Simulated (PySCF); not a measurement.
# C2H8BN: runs on many settings, part 2 of 2

PySCF 2.14.0. Atoms count from 0. Earlier steps stand in the parts before.

## 4. TDDFT and polarisability: revPBE/def2-TZVP

What the job is given:

```
{"job": {"kind": "uv", "xc": "revPBE", "basis": "def2-TZVP", "nstates": 6, "ntriplets": 0, "tda": true, "scf": {"aux": "def2-universal-jkfit"}, "grid": 4}, "charge": 0, "multiplicity": 1}
C      1.457015    -0.342312     0.201134
B     -0.033181     0.186974     0.045985
C     -1.250115    -0.828897    -0.064961
N     -0.274281     1.549362    -0.008165
H      1.548884    -1.035360     1.034763
H      1.766443    -0.890393    -0.687082
H      2.179910     0.455769     0.356655
H     -1.248904    -1.544078     0.755013
H     -2.219688    -0.334895    -0.068323
H     -1.182185    -1.413815    -0.980721
H     -1.191645     1.950012    -0.113296
H      0.448946     2.246947     0.047100
```

Method: TDA revPBE/def2-TZVP, vertical, gas phase, core orbitals frozen in the response.

The program printed:

```text
final grid: 238864 points
cycle   1  E = -160.5712347810  dE =  1.195e-01  |g| = 7.109e-01  |ddm| = 2.326e+00
cycle   2  E = -160.3697653075  dE =  2.015e-01  |g| = 1.121e+00  |ddm| = 2.298e+00
cycle   3  E = -160.7014901372  dE = -3.317e-01  |g| = 7.153e-02  |ddm| = 1.824e+00
cycle   4  E = -160.7018441704  dE = -3.540e-04  |g| = 6.334e-02  |ddm| = 7.844e-02
cycle   5  E = -160.7027358659  dE = -8.917e-04  |g| = 9.981e-03  |ddm| = 4.123e-02
cycle   6  E = -160.7027620535  dE = -2.619e-05  |g| = 2.406e-03  |ddm| = 9.620e-03
cycle   7  E = -160.7027634542  dE = -1.401e-06  |g| = 5.354e-04  |ddm| = 2.357e-03
cycle   8  E = -160.7027635320  dE = -7.772e-08  |g| = 4.668e-05  |ddm| = 6.244e-04
cycle   9  E = -160.7027635325  dE = -5.662e-10  |g| = 1.714e-05  |ddm| = 7.003e-05
converged SCF energy = -160.7027635325

Static polarisability (au): isotropic 48.781, principal 39.767 51.811 54.766

Singlet excitations
state   eV       nm        f      main configurations
  1   6.9486    178.4   0.01339   H->L 0.99
  2   7.1211    174.1   0.05367   H-1->L 1.00
  3   7.3891    167.8   0.00002   H-1->L+1 0.99
  4   8.0271    154.5   0.01575   H->L+2 0.96
  5   8.0928    153.2   0.00000   H->L+3 1.00
  6   8.1936    151.3   0.00656   H-1->L+2 1.00
```

It took 21 s on 1 thread of Intel Xeon Platinum 8488C, shared host; peak memory 0.51 GiB.

The orbitals next to the gap, with their largest atomic shares:

```csv
orbital,eV,atoms
HOMO−3,-8.83,"C2 26 %, C0 26 %, H6 10 %"
HOMO−2,-8.09,"C0 24 %, C2 24 %, B1 20 %"
HOMO−1,-6.90,"B1 28 %, C2 28 %, C0 28 %"
HOMO,-6.70,"N3 69 %, B1 20 %"
LUMO,0.15,"B1 22 %, H10 16 %, H11 16 %"
LUMO+1,0.35,"B1 51 %, N3 17 %, C0 9 %"
LUMO+2,1.26,"B1 23 %, H10 15 %, H11 14 %"
```

With each of the 6 states as a Gaussian band of 0.4 eV half-width at 1/e, the curve within the window shown has maxima at 175 nm (ε 2,600), 154 nm (ε 880) L/(mol cm). Beyond the last state computed it falls off for lack of states. The curve at chosen wavelengths:

| nm | ε (L/mol/cm) |
| --- | --- |
| 146 | 315 |
| 148 | 509 |
| 150 | 702 |
| 152 | 839 |
| 154 | 880 |
| 156 | 828 |
| 158 | 732 |
| 160 | 666 |
| 162 | 703 |
| 164 | 886 |
| 166 | 1217 |
| 168 | 1644 |
| 170 | 2083 |
| 171 | 2276 |
| 173 | 2552 |
| 175 | 2641 |
| 177 | 2532 |
| 179 | 2261 |
| 181 | 1888 |
| 183 | 1483 |
| 185 | 1100 |
| 187 | 773 |
| 189 | 518 |
| 191 | 331 |
| 193 | 203 |
| 195 | 119 |

Ground-state properties from the same run:

```csv
property,computed
dipole moment (D),1.41
polarisability (Å³),7.23
HOMO–LUMO gap (eV),6.85
−ε(HOMO) (eV),6.70
```

## 5. NMR shieldings: OLYP/cc-pVDZ

Same as in step 4 but for these lines:

```diff
@@ -1,2 +1,2 @@
-{"job": {"kind": "uv", "xc": "revPBE", "basis": "def2-TZVP", "nstates": 6, "ntriplets": 0, "tda": true, "scf": {"aux": "def2-universal-jkfit"}, "grid": 4}, "charge": 0, "multiplicity": 1}
+{"job": {"kind": "nmr", "xc": "OLYP", "basis": "cc-pVDZ", "pop": false}, "charge": 0, "multiplicity": 1}
 C      1.457015    -0.342312     0.201134
```

Method: GIAO OLYP/cc-pVDZ NMR shielding, non-relativistic, gas phase.

The program printed:

```text
coarse grid: 9280 points
cycle   1  E = -160.4931993649  dE =  1.494e-01  |g| = 6.833e-01  |ddm| = 6.574e+00
cycle   2  E = -160.3251451100  dE =  1.681e-01  |g| = 1.037e+00  |ddm| = 3.363e+00
cycle   3  E = -160.6204423460  dE = -2.953e-01  |g| = 5.975e-02  |ddm| = 1.952e+00
cycle   4  E = -160.6208752716  dE = -4.329e-04  |g| = 4.575e-02  |ddm| = 1.412e-01
cycle   5  E = -160.6213778853  dE = -5.026e-04  |g| = 4.926e-03  |ddm| = 6.391e-02
cycle   6  E = -160.6213847518  dE = -6.867e-06  |g| = 1.136e-03  |ddm| = 1.095e-02
final grid: 87592 points
cycle   7  E = -160.6247587986  dE = -2.746e-05  |g| = 1.321e-02  |ddm| = 8.846e-02
cycle   8  E = -160.6247038724  dE =  5.493e-05  |g| = 1.925e-02  |ddm| = 6.546e-02
cycle   9  E = -160.6248091446  dE = -1.053e-04  |g| = 7.567e-04  |ddm| = 3.775e-02
cycle  10  E = -160.6248092445  dE = -9.987e-08  |g| = 4.147e-04  |ddm| = 1.692e-03
cycle  11  E = -160.6248092840  dE = -3.948e-08  |g| = 7.368e-05  |ddm| = 6.012e-04
cycle  12  E = -160.6248092854  dE = -1.419e-09  |g| = 1.265e-05  |ddm| = 1.507e-04
cycle  13  E = -160.6248092854  dE = -4.314e-11  |g| = 5.173e-07  |ddm| = 2.130e-05
converged SCF energy = -160.6248092854

GIAO shielding tensors (ppm)
atom      isotropic    diamagn.    paramagn.     s11        s22        s33       span
  0 C      188.957     241.551     -52.594    180.034    185.730    201.107     21.073
  1 B       71.941     205.330    -133.389     40.624     52.415    122.783     82.158
  2 C      188.884     241.568     -52.684    180.042    185.544    201.066     21.024
  3 N      174.100     301.517    -127.416    101.147    203.675    217.480    116.334
  4 H       31.437      30.236       1.201     27.846     29.928     36.537      8.690
  5 H       31.456      30.198       1.258     28.138     29.584     36.646      8.508
  6 H       31.835      30.517       1.318     28.340     30.193     36.971      8.631
  7 H       31.433      30.248       1.185     27.838     29.938     36.522      8.684
  8 H       31.832      30.535       1.297     28.339     30.198     36.957      8.617
  9 H       31.455      30.202       1.253     28.148     29.570     36.647      8.499
 10 H       28.084      30.449      -2.365     23.358     25.973     34.920     11.562
 11 H       28.090      30.445      -2.355     23.365     25.962     34.942     11.578
```

It took 6.7 s on 1 thread of Intel Xeon Platinum 8488C, shared host; peak memory 0.46 GiB.

In short: σ C0 188.9, B1 71.9, N3 174.1, H10 28.09, H4 31.57 ppm (means over like atoms).

## 6. TDDFT and polarisability: PW91/STO-3G in chloroform

Same as in step 5 but for these lines:

```diff
@@ -1,2 +1,2 @@
-{"job": {"kind": "nmr", "xc": "OLYP", "basis": "cc-pVDZ", "pop": false}, "charge": 0, "multiplicity": 1}
+{"job": {"kind": "uv", "xc": "PW91", "basis": "STO-3G", "solvent": "chloroform", "nstates": 25, "ntriplets": 2, "tda": true}, "charge": 0, "multiplicity": 1}
 C      1.457015    -0.342312     0.201134
```

Level: TDA PW91/STO-3G, vertical, IEF-PCM chloroform (non-equilibrium linear response), core orbitals frozen in the response.

The program printed:

```text
coarse grid: 9280 points
cycle   1  E = -158.5845866928  dE =  1.299e-01  |g| = 4.279e-01  |ddm| = 4.022e+00
cycle   2  E = -158.5454009228  dE =  3.919e-02  |g| = 5.678e-01  |ddm| = 1.224e+00
cycle   3  E = -158.6367982720  dE = -9.140e-02  |g| = 1.168e-01  |ddm| = 7.728e-01
cycle   4  E = -158.6415749709  dE = -4.777e-03  |g| = 1.306e-02  |ddm| = 1.696e-01
cycle   5  E = -158.6416216370  dE = -4.667e-05  |g| = 3.677e-03  |ddm| = 2.125e-02
cycle   6  E = -158.6416264034  dE = -4.766e-06  |g| = 5.166e-04  |ddm| = 5.720e-03
final grid: 87592 points
cycle   7  E = -158.6275214381  dE = -6.951e-06  |g| = 4.952e-03  |ddm| = 1.605e-02
cycle   8  E = -158.6275208920  dE =  5.462e-07  |g| = 5.181e-03  |ddm| = 1.322e-02
cycle   9  E = -158.6275291361  dE = -8.244e-06  |g| = 2.609e-04  |ddm| = 6.765e-03
cycle  10  E = -158.6275291605  dE = -2.440e-08  |g| = 1.612e-05  |ddm| = 4.147e-04
cycle  11  E = -158.6275291606  dE = -1.120e-10  |g| = 7.405e-06  |ddm| = 3.898e-05
converged SCF energy = -158.6275291606

Static polarisability (au): isotropic 23.345, principal 14.170 24.949 30.914

Singlet excitations
state   eV       nm        f      main configurations
  1   8.7429    141.8   0.00001   H-1->L 1.00
  2  10.2691    120.7   0.06023   H-2->L 0.97
  3  10.4435    118.7   0.56530   H->L 0.88
  4  11.0799    111.9   0.00005   H-3->L 0.97
  5  11.3764    109.0   0.13214   H-4->L 0.97
  6  11.9459    103.8   0.00518   H-6->L 0.98
  7  12.4795     99.4   0.00138   H-5->L 0.89
  8  14.0191     88.4   0.00000   H->L+2 0.95
  9  14.2726     86.9   0.00309   H-1->L+1 0.99
 10  14.3181     86.6   0.00916   H->L+1 0.59, H-7->L 0.36
 11  14.5692     85.1   0.00009   H-8->L 0.94
 12  14.6442     84.7   0.09980   H-7->L 0.56, H->L+1 0.39
 13  14.9179     83.1   0.02062   H->L+3 0.95
 14  15.2641     81.2   0.09585   H-1->L+2 0.72, H-2->L+1 0.24
 15  15.7102     78.9   0.50290   H-2->L+1 0.74, H-1->L+2 0.23
 16  16.0434     77.3   0.01022   H-2->L+2 0.49, H-1->L+3 0.47
 17  16.2678     76.2   0.00459   H->L+4 0.96
 18  16.4668     75.3   0.19509   H-3->L+1 0.46, H-2->L+2 0.25, H-1->L+3 0.22
 19  16.5928     74.7   0.00476   H-4->L+1 0.89, H-3->L+1 0.09
 20  16.7527     74.0   0.54265   H-3->L+1 0.43, H-1->L+3 0.20, H-2->L+2 0.20
 21  16.7646     74.0   0.01603   H->L+5 0.95
 22  17.0985     72.5   0.00484   H->L+6 0.78, H-3->L+2 0.14
 23  17.1423     72.3   0.00372   H-1->L+4 0.47, H-4->L+2 0.33, H->L+7 0.10
 24  17.1732     72.2   0.00279   H->L+7 0.40, H->L+8 0.28, H-4->L+2 0.12
 25  17.2013     72.1   0.00582   H->L+8 0.38, H-3->L+2 0.24, H-4->L+2 0.14

Triplet excitations (Tamm-Dancoff, eV): 6.6911 8.1656
```

Wall time 2.6 s (1 thread of Intel Xeon Platinum 8488C, shared host); peak memory 0.41 GiB.

Key values: HOMO -4.42 eV, LUMO 3.33 eV; lowest singlet 8.74 eV.

## 7. Run by run: NMR shifts

Isotropic shieldings (ppm), means over like atoms, with basis size and wall time:

```csv
run,C0,H10,H4,B1,N3,functions,time
OLYP/def2-TZVPP in acetonitrile,183.0,27.56,31.54,59.9,160.4,236,25 s
OLYP/cc-pVDZ,188.9,28.09,31.57,71.9,174.1,96,6.7 s
```

## 8. Comparing the runs: electronic excitations

Excitations and ground-state properties, with basis size and wall time:

```csv
run,lowest singlet (eV),brightest (eV),f,gap (eV),α (Å³),μ (D),functions,time
revPBE/def2-TZVP,6.95,7.12,0.054,6.85,7.23,1.41,172,21 s
PW91/STO-3G in chloroform,8.74,10.44,0.565,7.75,3.46,2.03,28,2.6 s
```

## 9. Summary of results

This closing draws on all 2 parts.

| quantity | value |
| --- | --- |
| largest coupling of the table (PBE0/6-31G) | ¹J(C,H) C0–H4, 132.0 Hz (mean over like pairs) |
| shieldings of C, H, B, N (OLYP/def2-TZVPP, acetonitrile, a mean where the table joins atoms) | C0 183.0, H10 27.6, H4 31.5, B1 59.9, N3 160.4 ppm |
| lowest singlet (revPBE/def2-TZVP) | 6.95 eV (178 nm), f = 0.013 |
| brightest single state of those computed | state 2, 7.12 eV, f = 0.054 |
| range of the shielding of N3 | 160.4 to 174.1 ppm |
| range of the lowest singlet | 6.95 to 8.74 eV |
| property runs in this session | 5, of which 0 failed and 1 gave unsound results |

Single values in the summary come from the first sound run of each kind (PBE0/6-31G; OLYP/def2-TZVPP; revPBE/def2-TZVP), which need not be the best level. Of the pairs tabulated at PBE0/6-31G, C0–H4 (mean over like pairs) couples most strongly (132.0 Hz; Fermi contact 129.7 Hz). At OLYP/def2-TZVPP: Shielding is most anisotropic at N3 (span 125 ppm, paramagnetic term -155 ppm). The first singlet state (HOMO→LUMO 0.99) lies at 6.95 eV and is weak; of the 6 states computed, the strongest absorption comes from state 2 at 7.12 eV. At revPBE/def2-TZVP, states above −ε(HOMO) (6.70 eV) lie where TDDFT describes them poorly and they hang on the basis; all those computed, the lowest too, are among them. The basis of revPBE/def2-TZVP has no diffuse functions, so Rydberg states are missing and the high states are unreliable. In ppm, N3 moves most: its shielding spreads over 13.7 ppm, from 160.4 (OLYP/def2-TZVPP in acetonitrile) to 174.1 (OLYP/cc-pVDZ). The lowest singlet runs from 6.95 eV (revPBE/def2-TZVP) to 8.74 eV (PW91/STO-3G in chloroform), while the orbital gap spans 6.85 to 7.75 eV. A minimal basis can't describe excited states, so its value is no measure of the functional. The lowest state need not be the same one in every run. The runs solved for a few states only, so the brightest column depends on that window. Couplings from bases without tight functions are rough.
